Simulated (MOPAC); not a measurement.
# C4H7F3O2 (SMILES COCOC(F)C(F)F): a chain of runs

Wanted: the energy along one coordinate (MNDO), then a saddle-point search (MNDO), then a calculation of the kind “ts check”, then the intrinsic reaction coordinate (MNDO) of C4H7F3O2. 

Program for the calculation: MOPAC 23.2.5.

6 further runs of the same task are left out: 1 that didn't finish, 5 set aside as unsound or not needed.

## 1. Starting point

C4H7F3O2 has 16 atoms, charge 0, and is taken as a singlet. SMILES: `COCOC(F)C(F)F`. The shape comes from a force field and isn't a relaxed structure. This is one conformer, not always the lowest.

Bond lengths: C1–O2 1.421 Å, O2–C3 1.424 Å, C3–O4 1.419 Å, O4–C5 1.425 Å, C5–F6 1.360 Å, C5–C7 1.527 Å, C7–F8 1.359 Å, C7–F9 1.359 Å, C1–H10 1.094 Å, C1–H11 1.093 Å, C1–H12 1.094 Å, C3–H13 1.097 Å, C3–H14 1.095 Å, C5–H15 1.096 Å, C7–H16 1.094 Å. Some angles: C1–O2–C3 111.8°, O2–C3–O4 110.6°, C3–O4–C5 111.0°, O4–C5–F6 108.1°, O4–C5–C7 111.3°, F6–C5–C7 110.6°, C5–C7–F8 110.4°, C5–C7–F9 111.1°, F8–C7–F9 106.7°, O2–C1–H10 110.6°.

## 2. The energy along one coordinate at MNDO (scan count 13, scan kind torsion, scan relaxed yes, scan start -68.33) (run 1)

File job.mop:

```
MNDO GNORM=1 STEP=15 POINT=13 AUX(PRECISION=9) THREADS=1


C     0.000000  0    0.000000  0    0.000000  0   0   0   0
O     1.421128  1    0.000000  0    0.000000  0   1   0   0
C     1.423796  1  111.838140  1    0.000000  0   2   1   0
O     1.418807  1  110.595280  1   69.242160  1   3   2   1
C     1.424917  1  111.004770  1  168.508290  1   4   3   2
F     1.360442  1  108.134780  1   51.600410  1   5   4   3
C     1.526918  1  110.567760  1 -122.023110  1   5   6   4
F     1.358810  1  110.361530  1  -68.330000 -1   7   5   6
F     1.358733  1  106.709000  1 -120.811950  1   7   8   5
H     1.094376  1  110.623720  1   59.765810  1   1   2   3
H     1.093407  1  108.461390  1 -118.561660  1   1  10   2
H     1.094086  1  108.367820  1  119.615990  1   1  11  10
H     1.096570  1  110.893490  1  -69.133640  1   3   4   5
H     1.095410  1  108.653670  1  116.480810  1   3  13   2
H     1.095643  1  107.807840  1  118.386530  1   5   6   4
H     1.093653  1  108.085280  1  116.760050  1   7   9   8
```

On the command line:

```sh
$ mopac job.mop
```

job.out, shortened:

```text
MOPAC v23.2.5
MNDO CALCULATION RESULTS
[...]
 *  GNORM      - EXIT WHEN GRADIENT NORM DROPS BELOW 1.000
[...]
          CARTESIAN COORDINATES
    NO.       ATOM           X           Y           Z
     1         C          0.0000      0.0000      0.0000
     2         O          1.4211      0.0000      0.0000
     3         C          1.9508      1.3216      0.0000
     4         O          1.6995      1.9600      1.2419
     5         C          2.4438      3.1698      1.3541
     6         F          2.2103      3.9155      0.2405
     7         C          2.0537      3.9451      2.6104
     8         F          2.8974      4.9933      2.8002
     9         F          0.8039      4.4655      2.4955
    10         H         -0.3855      0.5157     -0.8849
    11         H         -0.3421     -1.0381     -0.0278
[...]
           Empirical Formula: C4 H7 O2 F3  =    16 atoms
      MOLECULAR POINT GROUP   :   C1
[...]
 CYCLE:     1 TIME:   0.008 TIME LEFT:  2.00D  GRAD.:   131.124 HEAT: -222.6108
[...]
 CYCLE:     4 TIME:   0.008 TIME LEFT:  2.00D  GRAD.:     0.910 HEAT: -240.1127
[...]
 * JOB ENDED NORMALLY *
[...]
```

Run time: 0.48 s. Hardware: 1 thread of Arm Neoverse N1, shared host.

## 3. A saddle-point search at MNDO (run 2)

File c4h7f3o2.mop:

```
MNDO CYCLES=150 TS GNORM=0.1 AUX(PRECISION=6) THREADS=1
C4H7F3O2 charge 0

C 0.000000 1 0.000000 1 0.000000 1
O 1.399830 1 0.000000 1 0.000000 1
C 2.139970 1 1.184880 1 0.000000 1
O 2.311050 1 1.606510 1 1.334270 1
C 3.266580 1 1.073500 1 2.199200 1
F 4.440480 1 1.686260 1 1.929210 1
C 2.791980 1 1.332590 1 3.734690 1
F 3.587190 1 2.217190 1 4.374400 1
F 1.535690 1 1.812900 1 3.835090 1
H -0.425710 1 0.583820 1 -0.852620 1
H -0.325100 1 -1.062170 1 -0.105160 1
H -0.429660 1 0.406890 1 0.946670 1
H 1.638300 1 2.039280 1 -0.534300 1
H 3.113780 1 0.968510 1 -0.521990 1
H 3.396270 1 -0.044950 1 2.093580 1
H 2.854550 1 0.325090 1 4.252500 1
```

On the command line:

```sh
$ mopac c4h7f3o2.mop
```

c4h7f3o2.out:

```text
MOPAC v23.2.5
MNDO CALCULATION RESULTS

 *  MNDO       - The MNDO Hamiltonian to be used
 *  TS         - USE EF ROUTINE FOR TS SEARCH
 *  THREADS=1  - MULTI-THREADING NOT USED
 *  CYCLES=    - DO A MAXIMUM OF 150 STEPS
 *  GNORM      - EXIT WHEN GRADIENT NORM DROPS BELOW 0.100
 *  AUX        - OUTPUT AUXILIARY INFORMATION
MNDO CYCLES=150 TS GNORM=0.1 AUX(PRECISION=6) THREADS=1
 C4H7F3O2 charge 0

   ATOM   CHEMICAL          X               Y               Z
  NUMBER   SYMBOL      (ANGSTROMS)     (ANGSTROMS)     (ANGSTROMS)

     1       C          0.00000000  *   0.00000000  *   0.00000000  *
     2       O          1.39983000  *   0.00000000  *   0.00000000  *
     3       C          2.13997000  *   1.18488000  *   0.00000000  *
     4       O          2.31105000  *   1.60651000  *   1.33427000  *
     5       C          3.26658000  *   1.07350000  *   2.19920000  *
     6       F          4.44048000  *   1.68626000  *   1.92921000  *
     7       C          2.79198000  *   1.33259000  *   3.73469000  *
     8       F          3.58719000  *   2.21719000  *   4.37440000  *
     9       F          1.53569000  *   1.81290000  *   3.83509000  *
    10       H         -0.42571000  *   0.58382000  *  -0.85262000  *
    11       H         -0.32510000  *  -1.06217000  *  -0.10516000  *
    12       H         -0.42966000  *   0.40689000  *   0.94667000  *
    13       H          1.63830000  *   2.03928000  *  -0.53430000  *
    14       H          3.11378000  *   0.96851000  *  -0.52199000  *
    15       H          3.39627000  *  -0.04495000  *   2.09358000  *
    16       H          2.85455000  *   0.32509000  *   4.25250000  *

          CARTESIAN COORDINATES

    NO.       ATOM           X           Y           Z

     1         C          0.0000      0.0000      0.0000
     2         O          1.3998      0.0000      0.0000
     3         C          2.1400      1.1849      0.0000
     4         O          2.3110      1.6065      1.3343
     5         C          3.2666      1.0735      2.1992
     6         F          4.4405      1.6863      1.9292
     7         C          2.7920      1.3326      3.7347
     8         F          3.5872      2.2172      4.3744
     9         F          1.5357      1.8129      3.8351
    10         H         -0.4257      0.5838     -0.8526
    11         H         -0.3251     -1.0622     -0.1052
    12         H         -0.4297      0.4069      0.9467
    13         H          1.6383      2.0393     -0.5343
    14         H          3.1138      0.9685     -0.5220
    15         H          3.3963     -0.0449      2.0936
    16         H          2.8546      0.3251      4.2525

           Empirical Formula: C4 H7 O2 F3  =    16 atoms

      MOLECULAR POINT GROUP   :   C1

      RHF CALCULATION, NO. OF DOUBLY OCCUPIED LEVELS = 28

          Transition state refinement using EF

          HESSIAN CALCULATED NUMERICALLY

 CYCLE:     1 TIME:   0.203 TIME LEFT:  2.00D  GRAD.:     2.985 HEAT: -239.9142
 CYCLE:     2 TIME:   0.008 TIME LEFT:  2.00D  GRAD.:     2.820 HEAT: -239.8762
 CYCLE:     3 TIME:   0.008 TIME LEFT:  2.00D  GRAD.:    14.923 HEAT: -239.7863
 CYCLE:     3 TIME:   0.000 TIME LEFT:  2.00D  GRAD.:     5.427 HEAT: -239.8444
 CYCLE:     4 TIME:   0.016 TIME LEFT:  2.00D  GRAD.:     2.564 HEAT: -239.8433
 CYCLE:     5 TIME:   0.008 TIME LEFT:  2.00D  GRAD.:     2.484 HEAT: -239.8467
 CYCLE:     6 TIME:   0.000 TIME LEFT:  2.00D  GRAD.:     2.319 HEAT: -239.8475
 CYCLE:     7 TIME:   0.008 TIME LEFT:  2.00D  GRAD.:     1.989 HEAT: -239.8464
 CYCLE:     8 TIME:   0.008 TIME LEFT:  2.00D  GRAD.:     3.573 HEAT: -239.8446
 CYCLE:     9 TIME:   0.008 TIME LEFT:  2.00D  GRAD.:     4.582 HEAT: -239.8407
 CYCLE:    10 TIME:   0.008 TIME LEFT:  2.00D  GRAD.:     1.988 HEAT: -239.8435
 CYCLE:    11 TIME:   0.016 TIME LEFT:  2.00D  GRAD.:     2.880 HEAT: -239.8465
 CYCLE:    12 TIME:   0.000 TIME LEFT:  2.00D  GRAD.:     1.205 HEAT: -239.8495
 CYCLE:    13 TIME:   0.008 TIME LEFT:  2.00D  GRAD.:     1.445 HEAT: -239.8500
 CYCLE:    14 TIME:   0.008 TIME LEFT:  2.00D  GRAD.:     0.329 HEAT: -239.8509
 CYCLE:    15 TIME:   0.000 TIME LEFT:  2.00D  GRAD.:     0.278 HEAT: -239.8510
 CYCLE:    16 TIME:   0.008 TIME LEFT:  2.00D  GRAD.:     0.228 HEAT: -239.8509
 CYCLE:    17 TIME:   0.008 TIME LEFT:  2.00D  GRAD.:     0.145 HEAT: -239.8510
 CYCLE:    18 TIME:   0.000 TIME LEFT:  2.00D  GRAD.:     0.089 HEAT: -239.8509

     GRADIENT =  0.08858 IS LESS THAN CUTOFF =  0.10000

 -------------------------------------------------------------------------------
 MNDO CYCLES=150 TS GNORM=0.1 AUX(PRECISION=6) THREADS=1
 C4H7F3O2 charge 0

     GEOMETRY OPTIMISED USING EIGENVECTOR FOLLOWING (TS).
     SCF FIELD WAS ACHIEVED

                              MNDO CALCULATION

          FINAL HEAT OF FORMATION =       -239.85095 KCAL/MOL =   -1003.53637 KJ/MOL

          COSMO AREA              =        161.95 SQUARE ANGSTROMS
          COSMO VOLUME            =        154.55 CUBIC ANGSTROMS

          GRADIENT NORM           =          0.08858          =       0.02215 PER ATOM
          IONIZATION POTENTIAL    =         11.757256 EV
          HOMO LUMO ENERGIES (EV) =        -11.757  1.551
          NO. OF FILLED LEVELS    =         28
          MOLECULAR WEIGHT        =        144.0933         POINT GROUP:  C1

          MOLECULAR DIMENSIONS (Angstroms)

            Atom       Atom       Distance
            H    10    F     8     6.87844
            H    14    F     9     3.86987
            H    13    H    11     3.02173

          SCF CALCULATIONS        =         71

          WALL-CLOCK TIME         =      0.336 SECONDS
          COMPUTATION TIME        =      0.329 SECONDS

   ATOM   CHEMICAL          X               Y               Z
  NUMBER   SYMBOL      (ANGSTROMS)     (ANGSTROMS)     (ANGSTROMS)

     1       C          0.00855318  *  -0.03192805  *   0.02056928  *
     2       O          1.40822768  *  -0.01102759  *   0.02023261  *
     3       C          2.13002897  *   1.18492515  *  -0.01149101  *
     4       O          2.31435655  *   1.63329017  *   1.31205631  *
     5       C          3.26823725  *   1.10500007  *   2.18200437  *
     6       F          4.43090734  *   1.75005363  *   1.94237360  *
     7       C          2.76088866  *   1.31623522  *   3.71473852  *
     8       F          3.61921386  *   2.07196454  *   4.43410573  *
     9       F          1.56043057  *   1.92425990  *   3.80848392  *
    10       H         -0.41986924  *   0.45047319  *  -0.89220005  *
    11       H         -0.30033553  *  -1.10408415  *   0.02760114  *
    12       H         -0.43254768  *   0.46710492  *   0.91638863  *
    13       H          1.60700114  *   2.02170564  *  -0.55295815  *
    14       H          3.10023963  *   0.97513912  *  -0.54300046  *
    15       H          3.42715943  *  -0.00784321  *   2.05787000  *
    16       H          2.69566211  *   0.27905663  *   4.16891129  *

                             CARTESIAN COORDINATES

   1    C        0.008553177    -0.031928048     0.020569278
   2    O        1.408227681    -0.011027587     0.020232613
   3    C        2.130028967     1.184925151    -0.011491005
   4    O        2.314356547     1.633290165     1.312056306
   5    C        3.268237254     1.105000070     2.182004374
   6    F        4.430907337     1.750053630     1.942373600
   7    C        2.760888658     1.316235222     3.714738519
   8    F        3.619213860     2.071964543     4.434105730
   9    F        1.560430568     1.924259897     3.808483923
  10    H       -0.419869235     0.450473186    -0.892200045
  11    H       -0.300335535    -1.104084149     0.027601135
  12    H       -0.432547680     0.467104920     0.916388626
  13    H        1.607001143     2.021705641    -0.552958154
  14    H        3.100239630     0.975139116    -0.543000460
  15    H        3.427159427    -0.007843210     2.057869998
  16    H        2.695662107     0.279056630     4.168911292

           Empirical Formula: C4 H7 O2 F3  =    16 atoms

      MOLECULAR POINT GROUP   :   C1

                  EIGENVALUES
 -49.89413 -47.07949 -44.32534 -43.55084 -40.61413 -30.36288 -28.60021 -25.63150
 -22.89421 -19.86816 -19.30772 -19.04831 -18.68951 -18.41175 -17.74799 -17.06011
 -16.35215 -16.02561 -15.88857 -15.55785 -15.27542 -14.99934 -14.48797 -13.59368
 -13.03623 -12.54591 -12.31017 -11.75726   1.55121   2.28312   2.58495   2.71874
   2.96453   3.29277   3.64529   3.79103   3.84975   3.93900   4.24762   4.53181
   4.72640   5.74860   6.25827

              NET ATOMIC CHARGES AND DIPOLE CONTRIBUTIONS

  ATOM NO.   TYPE          CHARGE      No. of ELECS.   s-Pop       p-Pop
    1          C           0.217022        3.7830     1.22290     2.56008
    2          O          -0.380397        6.3804     1.81772     4.56268
    3          C           0.347064        3.6529     1.22075     2.43218
    4          O          -0.379933        6.3799     1.81921     4.56072
    5          C           0.337481        3.6625     1.21855     2.44396
    6          F          -0.229105        7.2291     1.89032     5.33878
    7          C           0.401684        3.5983     1.20445     2.39387
    8          F          -0.224694        7.2247     1.89100     5.33369
    9          F          -0.218230        7.2182     1.88993     5.32830
   10          H          -0.019240        1.0192     1.01924
   11          H           0.014508        0.9855     0.98549
   12          H          -0.008019        1.0080     1.00802
   13          H           0.033817        0.9662     0.96618
   14          H           0.028727        0.9713     0.97127
   15          H           0.039872        0.9601     0.96013
   16          H           0.039443        0.9606     0.96056
 DIPOLE           X         Y         Z       TOTAL
 POINT-CHG.    -1.139    -2.489    -1.572     3.157
 HYBRID        -0.075    -0.149    -0.167     0.236
 SUM           -1.214    -2.638    -1.738     3.385

          ATOMIC ORBITAL ELECTRON POPULATIONS

     Atom    s        px        py        pz
    1  C   1.22290   0.73518   0.92359   0.90131
    2  O   1.81772   1.23155   1.40283   1.92830
    3  C   1.22075   0.88498   0.78891   0.75830
    4  O   1.81921   1.59639   1.69412   1.27021
    5  C   1.21855   0.70740   0.86904   0.86753
    6  F   1.89032   1.54330   1.84831   1.94717
    7  C   1.20445   0.68395   0.84173   0.86819
    8  F   1.89100   1.73626   1.79665   1.80078
    9  F   1.88993   1.50899   1.85721   1.96210
   10  H   1.01924
   11  H   0.98549
   12  H   1.00802
   13  H   0.96618
   14  H   0.97127
   15  H   0.96013
   16  H   0.96056

 *                    *
 * JOB ENDED NORMALLY *
 *                    *

 TOTAL JOB TIME:             0.34 SECONDS

 == MOPAC DONE ==
```

Wall time 0.36 s (1 thread of Arm Neoverse N1, shared host).

Step by step:

```csv
step,energy from the first frame kept (eV),largest force (eV/Å)
0,0.0000,0.0827
1,0.0016,0.0814
2,0.0055,0.4419
3,0.0030,0.1620
4,0.0031,0.0480
5,0.0029,0.0645
6,0.0029,0.0498
7,0.0029,0.0417
8,0.0030,0.0794
9,0.0032,0.0969
10,0.0031,0.0455
11,0.0029,0.0737
12,0.0028,0.0303
13,0.0028,0.0272
14,0.0027,0.0065
15,0.0027,0.0070
16,0.0027,0.0060
17,0.0027,0.0034
18,0.0027,0.0024
```

After the run. Bond lengths: C1–O2 1.400 Å, O2–C3 1.397 Å, C3–O4 1.410 Å, O4–C5 1.395 Å, C5–F6 1.351 Å, C5–C7 1.628 Å, C7–F8 1.351 Å, C7–F9 1.349 Å, C1–H10 1.118 Å, C1–H11 1.116 Å, C1–H12 1.116 Å, C3–H13 1.126 Å, C3–H14 1.126 Å, C5–H15 1.131 Å, C7–H16 1.134 Å. Some angles: C1–O2–C3 122.0°, O2–C3–O4 108.6°, C3–O4–C5 123.7°, O4–C5–F6 107.3°, O4–C5–C7 109.0°, F6–C5–C7 111.9°, C5–C7–F8 112.1°, C5–C7–F9 113.7°, F8–C7–F9 106.0°, O2–C1–H10 112.1°.

## 4. A calculation of the kind “ts check” at MNDO (run 3)

File c4h7f3o2.mop:

```
mndo forcets aux(precision=6) t=10m threads=1
C4H7F3O2

C      0.008553 +1    -0.031928 +1     0.020569 +1
O      1.408228 +1    -0.011028 +1     0.020233 +1
C      2.130029 +1     1.184925 +1    -0.011491 +1
O      2.314357 +1     1.633290 +1     1.312056 +1
C      3.268237 +1     1.105000 +1     2.182004 +1
F      4.430907 +1     1.750054 +1     1.942374 +1
C      2.760889 +1     1.316235 +1     3.714739 +1
F      3.619214 +1     2.071965 +1     4.434106 +1
F      1.560431 +1     1.924260 +1     3.808484 +1
H     -0.419869 +1     0.450473 +1    -0.892200 +1
H     -0.300336 +1    -1.104084 +1     0.027601 +1
H     -0.432548 +1     0.467105 +1     0.916389 +1
H      1.607001 +1     2.021706 +1    -0.552958 +1
H      3.100240 +1     0.975139 +1    -0.543000 +1
H      3.427159 +1    -0.007843 +1     2.057870 +1
H      2.695662 +1     0.279057 +1     4.168911 +1
```

On the command line:

```sh
$ mopac c4h7f3o2.mop
```

c4h7f3o2.out, shortened:

```text
MOPAC v23.2.5
MNDO CALCULATION RESULTS
[...]
          CARTESIAN COORDINATES
    NO.       ATOM           X           Y           Z
     1         C          0.0086     -0.0319      0.0206
     2         O          1.4082     -0.0110      0.0202
     3         C          2.1300      1.1849     -0.0115
     4         O          2.3144      1.6333      1.3121
     5         C          3.2682      1.1050      2.1820
     6         F          4.4309      1.7501      1.9424
     7         C          2.7609      1.3162      3.7147
     8         F          3.6192      2.0720      4.4341
     9         F          1.5604      1.9243      3.8085
    10         H         -0.4199      0.4505     -0.8922
    11         H         -0.3003     -1.1041      0.0276
[...]
           Empirical Formula: C4 H7 O2 F3  =    16 atoms
      MOLECULAR POINT GROUP   :   C1
[...]
 DIPOLE           X         Y         Z       TOTAL
 POINT-CHG.    -1.139    -2.489    -1.572     3.157
 HYBRID        -0.075    -0.149    -0.167     0.236
 SUM           -1.214    -2.638    -1.738     3.385
          GRADIENT NORM =   0.16452
[...]
         ENERGY IS NOT MEANINGFULL. ZERO POINT ENERGY PRINTED
[...]
 * JOB ENDED NORMALLY *
[...]
```

Run time: 0.57 s. Hardware: 1 thread of Arm Neoverse N1, shared host.

(Continued in part 2 of 2.)
